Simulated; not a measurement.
# MoPb: a trial structure relaxed

Aim: relax MoPb from this start, CrB type (Cmcm, No. 63), and see where it ends.

Program: an electronic-structure code. Level of theory: DFT PBE, scalar-relativistic, plane waves, PAW. These are calculated values, not measurements.

## (1) Starting point

Symmetry: Cmcm, No. 63, orthorhombic system. The conventional cell has a = 4.088 Å, b = 10.786 Å, c = 4.060 Å, α = 90.00°, β = 90.00°, γ = 90.00°. Mo (site symmetry m2m) is surrounded by 7 Pb at 2.94 to 3.28 Å. Pb (site symmetry m2m) has 2 Pb at 2.30 Å as nearest neighbours.

As a file:

```xyz
4
Lattice="2.0439 -5.3929 0.0000 2.0439 5.3929 0.0000 0.0000 0.0000 4.0602" Properties=species:S:1:pos:R:3 pbc="T T T"
Mo    2.0439   -3.8182    3.0452
Mo    2.0439    3.8182    1.0151
Pb    2.0439   -0.5393    3.0452
Pb    2.0439    0.5393    1.0151
```

## (2) Quick check of gap, pressure and forces

input.yaml

```yaml
crystal:
  lattice:
    - [2.0439185251, -5.3929066489, 0.0]
    - [2.0439185251, 5.3929066489, 0.0]
    - [0.0, 0.0, 4.0602165295]
  atoms:
    - { symbol: Mo, position: [0.854, 0.146, 0.75] }
    - { symbol: Mo, position: [0.146, 0.854, 0.25] }
    - { symbol: Pb, position: [0.55, 0.45, 0.75] }
    - { symbol: Pb, position: [0.45, 0.55, 0.25] }
basis:
  ecutwfc: 420
kpoints:
  mp_grid: { grid: [6, 6, 4] }
hamiltonian:
  xc: pbe
scf:
  occupations: { method: gaussian, width: 0.1 }
  lower_state_search: "off"
output:
  forces: true
  stress: true
  eigenvalues: true
```

Run with:

```bash
dft run input.yaml --threads 1 --pin off --max-ram 2560MiB --backend cpu --events-out ev --progress --plain --runs-dir out
```

The log of the run, cut to the lines that bear on the results:

```text
Warning: RAYON_NUM_THREADS=1 ignored (pool sized by the plan → 1); use --threads N
[...]
Pseudopotentials: kind: paw
Pseudopotential: Mo, paw, valence charge 14, recommended cutoff 420 eV (normal), Mo.paw
Pseudopotential: Pb, paw, valence charge 14, recommended cutoff 420 eV (normal), Pb.paw
Functional definition: PBE
[...]
Crystal: 4 atoms, lattice volume = 89.509 Å³
Basis set: ecut = 420 eV, 1785 PW (Γ), exchange–correlation on 80×80×60 points (8 copies of the dense FFT grid, shifted against one another)
Bands: 34, of which v1, the nominal top of the filled ones, is band 28 counted from 1 (27 counted from 0)
Symmetry: 8 space group operations
Space group: Cmcm (ITA 63), of the structure as read, at distance tolerance 4.5e-5 Å
[...]
SCF converged after 7 iterations
Free energy (F): -33712.960963 eV
[...]
E sigma→0 (E₀):  -33712.940291 eV
Entropy (-TS):   -0.041344 eV (-10.336 meV/atom)
Fermi energy:    15.050047 eV
[...]
--- Forces (eV/Å), atoms counted from 1 ---
  atom   1  Mo     0.00000000     0.62643258     0.00000000
  atom   2  Mo     0.00000000    -0.62643258     0.00000000
  atom   3  Pb     0.00000000   -11.99352784     0.00000000
  atom   4  Pb     0.00000000    11.99352784     0.00000000
[...]
--- Stress (GPa, compression-positive) ---
       -8.244172       0.000000       0.000000
        0.000000       4.969763       0.000000
        0.000000       0.000000      61.362026
  P = ⅓ Tr σ = 19.3625 GPa (193.625 kbar)
--- Band table (eV; the first three rows and the last of 39) ---
[...]
```

Run time: 9.2 s. Hardware: 1 thread of Arm Neoverse V1, shared host; peak memory 0.4 GiB.

Read-out: pressure 19.4 GPa, largest force 11.99 eV/Å, gap on this mesh none (metal). Stress or forces are large, so a loose relaxation on a coarse mesh comes first.

## (3) Rough relaxation on the coarse mesh

Edit input.yaml of step 2 so:

```diff
@@ -13,3 +13,3 @@
 kpoints:
-  mp_grid: { grid: [6, 6, 4] }
+  mp_grid: { grid: [4, 4, 4] }
 hamiltonian:
@@ -23 +23,6 @@
   eigenvalues: true
+relax:
+  adjacent_minimum: "off"
+  f_tol: 0.04
+  max_steps: 70
+  cell: { stress_tol: 0.4 }
```

Run with:

```bash
dft run input.yaml --threads 1 --pin off --max-ram 2560MiB --backend cpu --events-out ev --progress --plain --runs-dir out
```

The log of the run:

```text
Warning: RAYON_NUM_THREADS=1 ignored (pool sized by the plan → 1); use --threads N
Engine: dft, aarch64-unknown-linux-gnu
Pseudopotentials: kind: paw
Pseudopotential: Mo, paw, valence charge 14, recommended cutoff 420 eV (normal), Mo.paw
Pseudopotential: Pb, paw, valence charge 14, recommended cutoff 420 eV (normal), Pb.paw
Functional definition: PBE
  parameter kappa = 0.804
  parameter beta = 0.06672455060314922
  exchange = pbe_x(kappa = kappa, mu = beta*pi^2/3)
  correlation = pbe_c(beta = beta)
Crystal: 4 atoms, lattice volume = 89.509 Å³
Basis set: ecut = 420 eV, 1785 PW (Γ), exchange–correlation on 80×80×60 points (8 copies of the dense FFT grid, shifted against one another)
Bands: 34, of which v1, the nominal top of the filled ones, is band 28 counted from 1 (27 counted from 0)
Symmetry: 8 space group operations
Space group: Cmcm (ITA 63), of the structure as read, at distance tolerance 4.5e-5 Å
k-points: 21 of 64
Non-local potential: Mo, projectors of the file, l = 0: 3, l = 1: 2, l = 2: 2, l = 3: 1
Non-local potential: Pb, projectors of the file, l = 0: 2, l = 1: 2, l = 2: 2, l = 3: 2
PAW form: soft (Blöchl's): semilocal exchange-correlation on the pseudo side does not see the compensation charge
PAW one-centre angular grid: Mo, 590 points (default); XC on 64 Gauss nodes
PAW one-centre angular grid: Pb, 590 points (default); XC on 64 Gauss nodes
Initial density: superposition of atomic densities (neutral atoms: chi_scale 0, normalization atom), corrected by the library's trained network
Initial wavefunctions: pseudopotential atomic-orbital guess
Functional: x = pbe(κ = 0.804, μ = 0.2195149727645171), c = pbe(β = 0.06672455060314922)
SCF iter   1: F=—  HF=-33712.963981 eV  |F-HF|=—  |Δ(HF+E_count)|=         —  Δρ=5.03e-3  dr2=1.05e-2  ethr=1.77e-3  ⟨swp⟩=8.6  Hψ=3832  notcnv=0
preconditioner: auto → Kerker (q_TF=auto, 2.523 Å⁻¹)  [metal: Δε(μ)=0.054 eV  Ē_g=12.270 eV  σ=0.100 eV  W_gap=0.30  n_scr=26 (ndim 8)  ℏωp=24.8 eV  f_vac=0.000  D(μ)=6.45/eV (n_scr^D=68)]
SCF iter   2: F=—  HF=-33712.967045 eV  |F-HF|=—  |Δ(HF+E_count)|=   3.06e-3  Δρ=2.84e-3  dr2=3.55e-3  ethr=1.87e-5  ⟨swp⟩=3.5  Hψ=1564  notcnv=0
SCF iter   3: F=—  HF=-33712.967496 eV  |F-HF|=—  |Δ(HF+E_count)|=   4.51e-4  Δρ=4.21e-4  dr2=1.71e-4  ethr=6.34e-6  ⟨swp⟩=2.5  Hψ=1101  notcnv=0
SCF iter   4: F=—  HF=-33712.967497 eV  |F-HF|=—  |Δ(HF+E_count)|=   1.80e-6  Δρ=1.75e-4  dr2=2.98e-5  ethr=3.06e-7  ⟨swp⟩=2.6  Hψ=1052  notcnv=0
SCF iter   5: F=—  HF=-33712.967500 eV  |F-HF|=—  |Δ(HF+E_count)|=   2.15e-6  Δρ=5.52e-5  dr2=2.75e-6  ethr=5.32e-8  ⟨swp⟩=2.4  Hψ=1017  notcnv=0
SCF iter   6: F=—  HF=-33712.967499 eV  |F-HF|=—  |Δ(HF+E_count)|=   9.38e-8  Δρ=1.94e-5  dr2=2.83e-7  ethr=4.92e-9  ⟨swp⟩=2.9  Hψ=1276  notcnv=0
SCF iter   7: F=-33712.967500 eV  HF=-33712.967500 eV  |F-HF|=1.82e-8  |Δ(HF+E_count)|=   9.23e-8  Δρ=6.18e-6  dr2=3.58e-8  ethr=1.79e-10  ⟨swp⟩=10.0  Hψ=3960  notcnv=0
SCF 1 converged in 7 iterations: F = -33712.967500 eV  dr2 = 3.58e-8
relax step   1: F+E_penalty+E_count = -33712.96749957 eV  Δ(F+E_penalty+E_count) = +0.000e0 eV  max|allowed force component| = 1.205e1 eV/Å  Δτ_max = 0.0000 Å  P = +19.497 GPa  Ω = 89.509 Å³  (7 SCF iters, dr2 threshold 1.00e-7 eV, accepted)
Crystal: 4 atoms, lattice volume = 91.365 Å³
Basis set: ecut = 420 eV, 1791 PW (Γ), exchange–correlation on 80×80×60 points (8 copies of the dense FFT grid, shifted against one another)
Initial density: handed on by an earlier stage of this run
Initial wavefunctions: those handed on with the density
iter 1 solved again at ethr=1.74e-4 eV; its pass at ethr=3.10e-3 eV (dr2=9.75e-2 eV) is discarded
SCF iter   1: F=—  HF=-33717.100475 eV  |F-HF|=—  |Δ(HF+E_count)|=         —  Δρ=1.54e-2  dr2=9.82e-2  ethr=1.74e-4  ⟨swp⟩=1.3  Hψ=4370  notcnv=0
preconditioner: auto → Kerker (q_TF=auto, 2.515 Å⁻¹)  [metal: Δε(μ)=0.026 eV  Ē_g=11.874 eV  σ=0.100 eV  W_gap=0.15  n_scr=26 (ndim 8)  ℏωp=24.6 eV  f_vac=0.000  D(μ)=7.14/eV (n_scr^D=84)]
SCF iter   2: F=—  HF=-33717.077873 eV  |F-HF|=—  |Δ(HF+E_count)|=   2.26e-2  Δρ=7.41e-3  dr2=2.17e-2  ethr=1.74e-4  ⟨swp⟩=2.2  Hψ=1113  notcnv=0
SCF iter   3: F=—  HF=-33717.075082 eV  |F-HF|=—  |Δ(HF+E_count)|=   2.79e-3  Δρ=1.55e-3  dr2=1.66e-3  ethr=3.88e-5  ⟨swp⟩=2.0  Hψ=979  notcnv=0
SCF iter   4: F=—  HF=-33717.075143 eV  |F-HF|=—  |Δ(HF+E_count)|=   6.05e-5  Δρ=4.51e-4  dr2=1.34e-4  ethr=2.97e-6  ⟨swp⟩=2.1  Hψ=975  notcnv=0
SCF iter   5: F=—  HF=-33717.075112 eV  |F-HF|=—  |Δ(HF+E_count)|=   3.15e-5  Δρ=1.15e-4  dr2=1.52e-5  ethr=2.39e-7  ⟨swp⟩=2.7  Hψ=1337  notcnv=0
SCF iter   6: F=—  HF=-33717.075113 eV  |F-HF|=—  |Δ(HF+E_count)|=   1.89e-6  Δρ=3.91e-5  dr2=1.93e-6  ethr=2.71e-8  ⟨swp⟩=2.0  Hψ=923  notcnv=0
SCF iter   7: F=-33717.075113 eV  HF=-33717.075113 eV  |F-HF|=6.79e-8  |Δ(HF+E_count)|=   2.85e-7  Δρ=1.46e-5  dr2=1.60e-7  ethr=7.14e-10  ⟨swp⟩=7.9  Hψ=3275  notcnv=0
SCF 2 converged in 7 iterations: F = -33717.075113 eV  dr2 = 1.60e-7
relax step   2: F+E_penalty+E_count = -33717.07511304 eV  Δ(F+E_penalty+E_count) = -4.108e0 eV  max|allowed force component| = 6.330e0 eV/Å  Δτ_max = 0.1920 Å  P = +1.644 GPa  Ω = 91.365 Å³  energy of the carried Pulay correction = -3.474e-4 eV  (7 SCF iters, dr2 threshold 4.00e-7 eV, accepted)
Crystal: 4 atoms, lattice volume = 87.248 Å³
Basis set: ecut = 420 eV, 1703 PW (Γ), exchange–correlation on 80×80×60 points (8 copies of the dense FFT grid, shifted against one another)
iter 1 solved again at ethr=1.39e-4 eV; its pass at ethr=3.10e-3 eV (dr2=7.76e-2 eV) is discarded
SCF iter   1: F=—  HF=-33718.988696 eV  |F-HF|=—  |Δ(HF+E_count)|=         —  Δρ=1.38e-2  dr2=7.78e-2  ethr=1.39e-4  ⟨swp⟩=1.4  Hψ=4307  notcnv=0
preconditioner: auto → Kerker (q_TF=auto, 2.534 Å⁻¹)  [metal: Δε(μ)=0.030 eV  Ē_g=11.751 eV  σ=0.100 eV  W_gap=0.17  n_scr=26 (ndim 8)  ℏωp=25.1 eV  f_vac=0.000  D(μ)=6.27/eV (n_scr^D=68)]
SCF iter   2: F=—  HF=-33718.972470 eV  |F-HF|=—  |Δ(HF+E_count)|=   1.62e-2  Δρ=7.11e-3  dr2=2.35e-2  ethr=1.39e-4  ⟨swp⟩=1.4  Hψ=743  notcnv=0
SCF iter   3: F=—  HF=-33718.967829 eV  |F-HF|=—  |Δ(HF+E_count)|=   4.64e-3  Δρ=1.06e-3  dr2=1.26e-3  ethr=4.20e-5  ⟨swp⟩=2.5  Hψ=1149  notcnv=0
SCF iter   4: F=—  HF=-33718.967564 eV  |F-HF|=—  |Δ(HF+E_count)|=   2.65e-4  Δρ=2.85e-4  dr2=8.58e-5  ethr=2.24e-6  ⟨swp⟩=2.2  Hψ=981  notcnv=0
SCF iter   5: F=—  HF=-33718.967556 eV  |F-HF|=—  |Δ(HF+E_count)|=   7.48e-6  Δρ=9.76e-5  dr2=1.86e-5  ethr=1.53e-7  ⟨swp⟩=2.9  Hψ=1308  notcnv=0
SCF iter   6: F=—  HF=-33718.967553 eV  |F-HF|=—  |Δ(HF+E_count)|=   2.93e-6  Δρ=3.37e-5  dr2=1.32e-6  ethr=3.33e-8  ⟨swp⟩=2.0  Hψ=904  notcnv=0
SCF iter   7: F=-33718.967553 eV  HF=-33718.967553 eV  |F-HF|=4.69e-8  |Δ(HF+E_count)|=   1.85e-7  Δρ=1.26e-5  dr2=1.35e-7  ethr=7.14e-10  ⟨swp⟩=7.1  Hψ=3241  notcnv=0
SCF 3 converged in 7 iterations: F = -33718.967553 eV  dr2 = 1.35e-7
relax step   3: F+E_penalty+E_count = -33718.96755302 eV  Δ(F+E_penalty+E_count) = -1.892e0 eV  max|allowed force component| = 2.958e0 eV/Å  Δτ_max = 0.1946 Å  P = -0.359 GPa  Ω = 87.248 Å³  energy of the carried Pulay correction = +4.329e-4 eV  (7 SCF iters, dr2 threshold 4.00e-7 eV, accepted)
[... from here on, the SCF cycles and remarks between the steps are left out ...]
relax step   4: F+E_penalty+E_count = -33719.78440563 eV  Δ(F+E_penalty+E_count) = -8.169e-1 eV  max|allowed force component| = 7.443e-1 eV/Å  Δτ_max = 0.1764 Å  P = +5.235 GPa  Ω = 82.103 Å³  energy of the carried Pulay correction = +1.461e-3 eV  (7 SCF iters, dr2 threshold 4.00e-7 eV, accepted)
relax step   5: F+E_penalty+E_count = -33720.40837432 eV  Δ(F+E_penalty+E_count) = -6.240e-1 eV  max|allowed force component| = 7.142e-1 eV/Å  Δτ_max = 0.1828 Å  P = +7.257 GPa  Ω = 80.083 Å³  energy of the carried Pulay correction = +1.881e-3 eV  (7 SCF iters, dr2 threshold 4.00e-7 eV, accepted)
relax step   6: F+E_penalty+E_count = -33720.78525087 eV  Δ(F+E_penalty+E_count) = -3.769e-1 eV  max|allowed force component| = 8.037e-1 eV/Å  Δτ_max = 0.0908 Å  P = +7.649 GPa  Ω = 79.578 Å³  energy of the carried Pulay correction = +1.988e-3 eV  (6 SCF iters, dr2 threshold 4.00e-7 eV, accepted)
relax step   7: F+E_penalty+E_count = -33721.39301873 eV  Δ(F+E_penalty+E_count) = -6.078e-1 eV  max|allowed force component| = 1.262e0 eV/Å  Δτ_max = 0.1952 Å  P = +6.514 GPa  Ω = 80.562 Å³  energy of the carried Pulay correction = +1.781e-3 eV  (6 SCF iters, dr2 threshold 4.00e-7 eV, accepted)
relax step   8: F+E_penalty+E_count = -33721.83521878 eV  Δ(F+E_penalty+E_count) = -4.422e-1 eV  max|allowed force component| = 9.270e-1 eV/Å  Δτ_max = 0.1240 Å  P = +3.350 GPa  Ω = 82.592 Å³  energy of the carried Pulay correction = +1.360e-3 eV  (6 SCF iters, dr2 threshold 4.00e-7 eV, accepted)
relax step   9: F+E_penalty+E_count = -33722.26590488 eV  Δ(F+E_penalty+E_count) = -4.307e-1 eV  max|allowed force component| = 8.439e-1 eV/Å  Δτ_max = 0.1967 Å  P = +2.270 GPa  Ω = 84.842 Å³  energy of the carried Pulay correction = +9.060e-4 eV  (6 SCF iters, dr2 threshold 4.00e-7 eV, accepted)
relax step  10: F+E_penalty+E_count = -33722.31014928 eV  Δ(F+E_penalty+E_count) = -4.424e-2 eV  max|allowed force component| = 4.429e-1 eV/Å  Δτ_max = 0.1208 Å  P = -3.961 GPa  Ω = 89.576 Å³  energy of the carried Pulay correction = -1.273e-5 eV  (7 SCF iters, dr2 threshold 4.00e-7 eV, accepted)
relax step  11: F+E_penalty+E_count = -33722.40437455 eV  Δ(F+E_penalty+E_count) = -9.423e-2 eV  max|allowed force component| = 2.460e-1 eV/Å  Δτ_max = 0.0262 Å  P = -1.363 GPa  Ω = 86.109 Å³  energy of the carried Pulay correction = +6.553e-4 eV  (6 SCF iters, dr2 threshold 4.00e-7 eV, accepted)
relax step  12: F+E_penalty+E_count = -33722.41589107 eV  Δ(F+E_penalty+E_count) = -1.152e-2 eV  max|allowed force component| = 4.936e-2 eV/Å  Δτ_max = 0.0267 Å  P = -0.175 GPa  Ω = 85.376 Å³  energy of the carried Pulay correction = +8.000e-4 eV  (6 SCF iters, dr2 threshold 4.00e-7 eV, accepted)
relax step  13: F+E_penalty+E_count = -33722.41642968 eV  Δ(F+E_penalty+E_count) = -5.386e-4 eV  max|allowed force component| = 1.534e-2 eV/Å  Δτ_max = 0.0046 Å  P = +0.091 GPa  Ω = 85.303 Å³  energy of the carried Pulay correction = +8.144e-4 eV  (6 SCF iters, dr2 threshold 4.00e-7 eV, accepted)
Initial wavefunctions: pseudopotential atomic-orbital guess (no wavefunctions were taken with the density)
iter 1 solved again at ethr=2.72e-8 eV; its pass at ethr=3.10e-3 eV (dr2=1.52e-5 eV) is discarded
SCF iter   1: F=—  HF=-33722.416480 eV  |F-HF|=—  |Δ(HF+E_count)|=         —  Δρ=2.07e-4  dr2=3.24e-6  ethr=2.72e-8  ⟨swp⟩=4.0  Hψ=5236  notcnv=0
preconditioner: auto → Kerker (q_TF=auto, 2.543 Å⁻¹)  [metal: Δε(μ)=0.051 eV  Ē_g=11.797 eV  σ=0.100 eV  W_gap=0.27  n_scr=26 (ndim 8)  ℏωp=25.4 eV  f_vac=0.000  D(μ)=1.34/eV (n_scr^D=4)]
SCF iter   2: F=—  HF=-33722.416481 eV  |F-HF|=—  |Δ(HF+E_count)|=   8.29e-7  Δρ=1.07e-4  dr2=8.45e-7  ethr=5.79e-9  ⟨swp⟩=1.0  Hψ=714  notcnv=0
SCF iter   3: F=—  HF=-33722.416492 eV  |F-HF|=—  |Δ(HF+E_count)|=   1.19e-5  Δρ=5.00e-6  dr2=4.93e-9  ethr=1.51e-9  ⟨swp⟩=2.1  Hψ=1233  notcnv=0
iter 4 did not close the SCF: its close was put off for the readings that it lacked (scf_convergence_deferred on its scf_iter line)
SCF iter   4: F=-33722.416492 eV  HF=-33722.416492 eV  |F-HF|=2.91e-11  |Δ(HF+E_count)|=   6.90e-9  Δρ=3.89e-7  dr2=5.35e-11  ethr=8.80e-12  ⟨swp⟩=2.0  Hψ=1305  notcnv=0
iter 5 did not close the SCF: its close was put off for the readings that it lacked (scf_convergence_deferred on its scf_iter line)
SCF iter   5: F=-33722.416492 eV  HF=-33722.416492 eV  |F-HF|=7.28e-12  |Δ(HF+E_count)|=  3.64e-11  Δρ=8.46e-8  dr2=5.42e-12  ethr=1.00e-12  ⟨swp⟩=1.1  Hψ=716  notcnv=0
iter 6 did not close the SCF: its close was put off for the readings that it lacked (scf_convergence_deferred on its scf_iter line)
SCF iter   6: F=-33722.416492 eV  HF=-33722.416492 eV  |F-HF|=0.00e0  |Δ(HF+E_count)|=  7.28e-12  Δρ=2.44e-8  dr2=6.32e-13  ethr=1.00e-12  ⟨swp⟩=1.0  Hψ=714  notcnv=0
iter 7 did not close the SCF: its close was put off for the readings that it lacked (scf_convergence_deferred on its scf_iter line)
SCF iter   7: F=-33722.416492 eV  HF=-33722.416492 eV  |F-HF|=1.46e-11  |Δ(HF+E_count)|=  1.46e-11  Δρ=6.28e-9  dr2=5.26e-14  ethr=1.00e-12  ⟨swp⟩=1.0  Hψ=714  notcnv=0
SCF iter   8: F=-33722.416492 eV  HF=-33722.416492 eV  |F-HF|=0.00e0  |Δ(HF+E_count)|=  1.46e-11  Δρ=2.15e-9  dr2=4.38e-15  ethr=1.00e-12  ⟨swp⟩=2.3  Hψ=1836  notcnv=0
SCF 14 converged in 8 iterations: F = -33722.416492 eV  dr2 = 4.38e-15
relax step  14: F+E_penalty+E_count = -33722.41649242 eV  Δ(F+E_penalty+E_count) = -6.274e-5 eV  max|allowed force component| = 1.547e-2 eV/Å  Δτ_max = 0.0000 Å  P = +0.091 GPa  Ω = 85.303 Å³  stress off target by 1.68e-1 GPa  SCF on the basis re-selected at this cell (its energy is not comparable with the rows above)  (8 SCF iters)
basis re-selected at this cell: Δ(F+E_penalty+E_count) = -6.274e-5 eV, ΔP = +0.000 GPa vs the last step (what re-selecting the basis moved, of the pressure what is left beyond the Pulay correction that the steps carried, after the strain that the cell walked since its last selection, with what the two solves' SCF thresholds leave and, on support functions, any second-order correction that the steps lacked; it is no measure of the basis error at this ecutwfc). This SCF's stress stands 1.68e-1 GPa from its target on what of the cell is left free (relax.cell.stress_tol is 4.00e-1 GPa) and its largest allowed force component is 1.55e-2 eV/Å (relax.f_tol is 4.00e-2 eV/Å): within both
SCF converged after 8 iterations
Free energy (F): -33722.416492 eV
Harris-Foulkes:  -33722.416492 eV  (|F-HF|=0.00e0)
Internal energy: -33722.409790 eV  (E = F + TS)
E sigma→0 (E₀):  -33722.413141 eV
Entropy (-TS):   -0.006702 eV (-1.676 meV/atom)
Fermi energy:    15.443880 eV
--- Per-component energies (eV) ---
  E_band       = -195.032679
  E_kinetic    = 1466.368006
  E_local      = -3784.510747  (includes V_loc(G=0)·N_el)
  E_nonlocal   = 990.258364
  E_hartree    = 1413.135996
  E_xc         = -805.540398
  E_vxc        = -719.861884  (∫ρ·V_xc dr)
  E_paw        = -27223.769101  (= ΣΔE_a)
  E_vpaw       = -973.558618  (= ΣTr[D̂ρ^β])
  E_aug_tail   = 0.000207  (compensation charges beyond the density's cutoff)
  E_ewald      = -5778.352117
  E_smearing   = -0.006702  (= −TS)
  E_closure    = -0.000000  (closes the sum)
  Σ components = -33722.416492   (vs F -33722.416492, Δ=0.00e0)
--- Forces (eV/Å), atoms counted from 1 ---
  atom   1  Mo     0.00000000    -0.01307772     0.00000000
  atom   2  Mo     0.00000000     0.01307772     0.00000000
  atom   3  Pb     0.00000000     0.01546559     0.00000000
  atom   4  Pb     0.00000000    -0.01546559     0.00000000
  max |Σ_I F_I| component: 1.73e-18 eV/Å
--- Stress (GPa, compression-positive) ---
       -0.015230       0.000000       0.000000
        0.000000       0.120427       0.000000
        0.000000       0.000000       0.167633
  P = ⅓ Tr σ = 0.0909 GPa (0.909 kbar)
--- Band table (eV; the first three rows and the last of 21) ---
  k-point 0: bands = ["-45.3784", "-45.1853", "-19.8434", "-19.5402", "-19.4973", "-19.3698", "-19.2358", "-18.8578", "-1.2608", "-1.1951", "-1.1828", "-1.1694", "-1.1683", "-1.1033", "-1.0333", "-1.0294", "-0.9982", "-0.9449", "4.2517", "7.5142", "11.4973", "13.2550", "13.4782", "14.2781", "14.2966", "14.5429", "14.6642", "15.1028", "15.1719", "15.4128", "16.8576", "17.1284", "17.9821", "20.3102"]
  k-point 1: bands = ["-45.3504", "-45.2139", "-19.8178", "-19.5706", "-19.5157", "-19.3952", "-19.1550", "-18.8905", "-1.2478", "-1.1873", "-1.1803", "-1.1636", "-1.1348", "-1.1275", "-1.0507", "-1.0038", "-0.9981", "-0.9797", "4.7427", "7.1700", "11.9354", "12.4041", "13.4299", "13.6369", "13.8791", "14.2152", "14.5559", "14.6241", "15.5771", "15.7626", "16.8355", "17.6376", "18.1643", "19.3410"]
  k-point 2: bands = ["-45.2824", "-45.2824", "-19.7165", "-19.7165", "-19.4558", "-19.4558", "-19.0002", "-19.0002", "-1.2183", "-1.2183", "-1.1563", "-1.1563", "-1.1153", "-1.1153", "-1.0489", "-1.0489", "-0.9919", "-0.9919", "5.9941", "5.9941", "12.1640", "12.1640", "13.4482", "13.4482", "13.7974", "13.7974", "13.9180", "13.9180", "16.5850", "16.5850", "16.6695", "16.6695", "18.5831", "18.5831"]
  k-point 20: bands = ["-45.2824", "-45.2824", "-19.7188", "-19.7188", "-19.4556", "-19.4556", "-18.9998", "-18.9998", "-1.2060", "-1.2060", "-1.1666", "-1.1666", "-1.0922", "-1.0922", "-1.0738", "-1.0738", "-0.9897", "-0.9897", "6.4227", "6.4227", "10.4756", "10.4756", "13.4063", "13.4063", "14.0760", "14.0760", "14.1660", "14.1660", "16.4977", "16.4977", "17.6335", "17.6335", "20.6622", "20.6622"]
--- Relaxed structure (13 steps of the walk, 13 accepted, 1 SCFs on fresh bases) ---
  F+E_penalty+E_count = -33722.41649242 eV   max|allowed force component| = 1.547e-2 eV/Å   (the final SCF, on the basis selected at the relaxed cell)
  cell:  # Å, volume = 85.3030 Å³
    - [1.7848339592544358, -5.40288574664436, 0.0]
    - [1.7848339592544358, 5.40288574664436, 0.0]
    - [0.0, 0.0, 4.422937171190739]
  atoms:
    - { symbol: Mo, position: [0.9370630071266461, 0.06293699287335391, 0.7500000000000001] }
    - { symbol: Mo, position: [0.06293699287335391, 0.9370630071266461, 0.25] }
    - { symbol: Pb, position: [0.6581887256565017, 0.34181127434349834, 0.7500000000000001] }
    - { symbol: Pb, position: [0.34181127434349834, 0.6581887256565017, 0.25] }
```

It took 78 s on 1 thread of Arm Neoverse V1, shared host; peak memory 0.39 GiB.

Step by step:

| step | E - E(step 1) (eV/cell) | largest force component (eV/Å) | pressure (GPa) | volume (Å³) |
| --- | --- | --- | --- | --- |
| 1 | 0.0000 | 12.0522 | 19.50 | 89.51 |
| 2 | -4.1076 | 6.3304 | 1.64 | 91.36 |
| 3 | -6.0001 | 2.9583 | -0.36 | 87.25 |
| 4 | -6.8169 | 0.7443 | 5.24 | 82.10 |
| 5 | -7.4409 | 0.7142 | 7.26 | 80.08 |
| 6 | -7.8178 | 0.8037 | 7.65 | 79.58 |
| 7 | -8.4255 | 1.2620 | 6.51 | 80.56 |
| 8 | -8.8677 | 0.9270 | 3.35 | 82.59 |
| 9 | -9.2984 | 0.8439 | 2.27 | 84.84 |
| 10 | -9.3426 | 0.4429 | -3.96 | 89.58 |
| 11 | -9.4369 | 0.2460 | -1.36 | 86.11 |
| 12 | -9.4484 | 0.0494 | -0.18 | 85.38 |
| 13 | -9.4489 | 0.0153 | 0.09 | 85.30 |
| 14 | -9.4490 | 0.0155 | 0.09 | 85.30 |

Step 1 is the start. Step 14 repeats the geometry before it on a plane-wave basis chosen anew for that cell, so its energy need not be comparable with the rows above.

Lengths and angles in the start's conventional setting:

|  | before | after | change |
| --- | --- | --- | --- |
| a (Å) | 4.088 | 3.570 | -12.7 % |
| b (Å) | 10.786 | 10.806 | +0.2 % |
| c (Å) | 4.060 | 4.423 | +8.9 % |
| volume (Å³/atom) | 22.38 | 21.33 | -4.7 % |
| shortest distance (Å) | 2.299 | 2.596 | +12.9 % |
| space group (0.01 Å) | Cmcm | Cmcm | same |

Forces and stress were held to the start's 8 operations: a distortion of lower symmetry was not tested.

(Continued in part 2 of 4.)
